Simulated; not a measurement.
Crystal: TiSe.

```
CELL_PARAMETERS angstrom
3.40340 0.00000 0.00000
0.00000 3.40340 0.00000
0.00000 0.00000 3.40340
ATOMIC_POSITIONS crystal
Ti 0.00000 0.00000 0.00000
Se 0.50000 0.50000 0.50000
```

The cell comes from a database or a generator and needn't be the stable form of this composition.

* Program: an electronic-structure code
* Task: relaxation of cell and atoms
* Functional: HSE03
* Potentials or basis: built-in PAW
* Cutoff: 420 eV (not typed: the program's choice for these potentials)
* k mesh: 4 × 4 × 4
* Occupations: fermi-dirac, width 0.05 eV
* Spin: no spin polarisation

At the start: volume 19.71 Å³/atom.

Problem. Where does the relaxation end?

Solution. It ends after 6 steps and the volume is 16.21 Å³/atom (-17.8 %); space group Pm-3m (No. 221, to 0.05 Å).

The path:
| step | energy change (eV) | largest force (eV/Å) | volume (Å³) |
| --- | --- | --- | --- |
| 1 | 0.0000 | 0.0000 | 39.42 |
| 2 | -0.3898 | 0.0000 | 33.93 |
| 3 | -0.4109 | 0.0000 | 31.78 |
| 4 | -0.4156 | 0.0000 | 32.45 |
| 5 | -0.4157 | 0.0000 | 32.41 |
| 6 | -0.4139 | 0.0000 | 32.41 |

Final structure:
```cif
data_structure
_symmetry_space_group_name_H-M 'P 1'
_symmetry_Int_Tables_number 1
_cell_length_a 3.1884
_cell_length_b 3.1884
_cell_length_c 3.1884
_cell_angle_alpha 90.000
_cell_angle_beta 90.000
_cell_angle_gamma 90.000
_cell_volume 32.41
loop_
_atom_site_label
_atom_site_type_symbol
_atom_site_fract_x
_atom_site_fract_y
_atom_site_fract_z
_atom_site_occupancy
Ti1 Ti 0.00000 0.00000 0.00000 1
Se1 Se 0.50000 0.50000 0.50000 1
```

Caveat: the k mesh is coarse (spacing up to 0.46 Å⁻¹), so the values aren't converged, least of all with exact exchange; the volume moved by over 15 %; the plane-wave basis is chosen anew once the cell has moved, so the energies of steps on either side of that aren't comparable; the PAW data sets come from PBE, with cores solved anew for the run's functional, which leaves a small shift of forces and pressure.

Run time: the HSE03 cell relaxation behind this (2 atoms in its input) took 58 s (wall time) on one NVIDIA H100 GPU, with 2 threads of AMD EPYC 7R13 (Zen 3). The host was shared, and the program was a development build.
